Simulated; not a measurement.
**Molecular dynamics of KClO2**

input.yaml

```yaml
accuracy: low
crystal:
  lattice:
    - [-6.206046, 0.0, 0.0]
    - [0.0, -6.443598, 0.0]
    - [0.0, 0.0, 7.449255]
  atoms:
    - { symbol: K, position: [0.5, 0.5, 0.0] }
    - { symbol: K, position: [0.5, 0.5, 0.5] }
    - { symbol: Cl, position: [0.0, 0.53139, 0.25] }
    - { symbol: Cl, position: [0.0, 0.46861, 0.75] }
    - { symbol: O, position: [0.2063, 0.6753, 0.25] }
    - { symbol: O, position: [0.7937, 0.3247, 0.75] }
    - { symbol: O, position: [0.2063, 0.3247, 0.75] }
    - { symbol: O, position: [0.7937, 0.6753, 0.25] }
    - { symbol: K, position: [0.0, 0.0, 0.0] }
    - { symbol: K, position: [0.0, 0.0, 0.5] }
    - { symbol: Cl, position: [0.5, 0.03139, 0.25] }
    - { symbol: Cl, position: [0.5, 0.96861, 0.75] }
    - { symbol: O, position: [0.7063, 0.1753, 0.25] }
    - { symbol: O, position: [0.2937, 0.8247, 0.75] }
    - { symbol: O, position: [0.7063, 0.8247, 0.75] }
    - { symbol: O, position: [0.2937, 0.1753, 0.25] }
basis:
  ecutwfc: 420.0
kpoints:
  mp_grid: { grid: [2, 2, 2] }
hamiltonian:
  xc: pbe
scf:
  occupations: { method: fermi_dirac, width: 0.05 }
  lower_state_search: "off"
md:
  timestep: 1
  n_steps: 80
  ensemble: nvt_langevin
  temperature: 900.0
  initial_velocities: maxwell_boltzmann
  seed: 144714
  friction: 0.02
```

Run as:

```bash
$ dft run input.yaml --threads 1 --pin off --max-ram 3072MiB --backend cpu --events-out ev --progress --plain --runs-dir out
```

It starts from an unrelaxed structure (largest force component 0.24 eV/Å).

Output, in part (step lines):

```
md step     0: t =     0.00 fs  T =   843.8 K  F+E_penalty+E_count = -14999.63234181 eV  E_kin = 1.745010 eV  (8 SCF iters)
md step     1: t =     1.00 fs  T =   807.4 K  F+E_penalty+E_count = -14999.63178511 eV  E_kin = 1.669841 eV  (9 SCF iters)
md step     2: t =     2.00 fs  T =   882.8 K  F+E_penalty+E_count = -14999.62478861 eV  E_kin = 1.825862 eV  (9 SCF iters)
md step     3: t =     3.00 fs  T =   856.8 K  F+E_penalty+E_count = -14999.61178942 eV  E_kin = 1.771950 eV  (9 SCF iters)
md step     4: t =     4.00 fs  T =   932.4 K  F+E_penalty+E_count = -14999.59282290 eV  E_kin = 1.928321 eV  (9 SCF iters)
md step     5: t =     5.00 fs  T =   881.4 K  F+E_penalty+E_count = -14999.56877380 eV  E_kin = 1.822894 eV  (7 SCF iters)
md step     6: t =     6.00 fs  T =   894.9 K  F+E_penalty+E_count = -14999.54050691 eV  E_kin = 1.850704 eV  (6 SCF iters)
md step     7: t =     7.00 fs  T =   827.4 K  F+E_penalty+E_count = -14999.51041468 eV  E_kin = 1.711193 eV  (7 SCF iters)
[... lines left out ...]
md step    79: t =    79.00 fs  T =   671.7 K  F+E_penalty+E_count = -14998.50183374 eV  E_kin = 1.389160 eV  (8 SCF iters)
md step    80: t =    80.00 fs  T =   691.9 K  F+E_penalty+E_count = -14998.50713688 eV  E_kin = 1.430984 eV  (9 SCF iters)
```

The steps, from the saved trajectory:

| time (fs) | T (K) | potential energy less start (eV) |
| --- | --- | --- |
| 0.0 | 844 | 0.000 |
| 2.0 | 883 | 0.008 |
| 4.0 | 932 | 0.040 |
| 6.0 | 895 | 0.092 |
| 8.0 | 779 | 0.151 |
| 10.0 | 725 | 0.207 |
| 12.0 | 778 | 0.241 |
| 14.0 | 864 | 0.251 |
| 16.0 | 830 | 0.258 |
| 18.0 | 815 | 0.280 |
| 20.0 | 783 | 0.321 |
| 22.0 | 673 | 0.383 |
| 24.0 | 506 | 0.458 |
| 26.0 | 423 | 0.522 |
| 28.0 | 477 | 0.579 |
| 30.0 | 437 | 0.633 |
| 32.0 | 432 | 0.686 |
| 34.0 | 359 | 0.720 |
| 36.0 | 391 | 0.716 |
| 38.0 | 376 | 0.696 |
| 40.0 | 353 | 0.686 |
| 42.0 | 436 | 0.669 |
| 44.0 | 453 | 0.671 |
| 46.0 | 547 | 0.682 |
| 48.0 | 565 | 0.695 |
| 50.0 | 455 | 0.725 |
| 52.0 | 491 | 0.766 |
| 54.0 | 387 | 0.813 |
| 56.0 | 489 | 0.868 |
| 58.0 | 509 | 0.946 |
| 60.0 | 539 | 1.027 |
| 62.0 | 507 | 1.090 |
| 64.0 | 429 | 1.131 |
| 66.0 | 491 | 1.120 |
| 68.0 | 511 | 1.126 |
| 70.0 | 465 | 1.151 |
| 72.0 | 478 | 1.180 |
| 74.0 | 527 | 1.176 |
| 76.0 | 726 | 1.156 |
| 78.0 | 655 | 1.136 |
| 80.0 | 692 | 1.125 |

The run went to its last step. The mean temperature of the second half is 43 % below the set value. A run of 0.08 ps of so small a system gives no equilibrium averages. Limits of this set-up: low accuracy level.

Mean squared displacements from the first frame to the last, about the centre of mass: K 0.16 Å², Cl 0.09 Å², O 0.09 Å².

Last frame:

```xyz
16
Lattice="-6.2060 0.0000 0.0000 0.0000 -6.4436 0.0000 0.0000 0.0000 7.4493" Properties=species:S:1:pos:R:3
K -2.697 -2.752 -0.057
K -2.827 -3.276 3.684
Cl 0.051 -3.313 1.966
Cl 0.162 -3.131 5.280
O -1.286 -4.261 1.723
O -4.890 -2.159 5.608
O -1.221 -2.200 5.355
O -4.918 -4.341 2.130
K 0.170 0.092 0.388
K -0.049 -0.167 4.040
Cl -3.117 -0.089 1.667
Cl -3.385 -6.186 5.793
O -4.378 -1.020 1.831
O -1.991 -5.450 5.496
O -4.541 -5.082 5.909
O -1.864 -0.996 1.417
```

Time of the run: 10 min on 1 thread of Arm Neoverse V1, with other jobs on the host, peak memory 0.6 GiB.
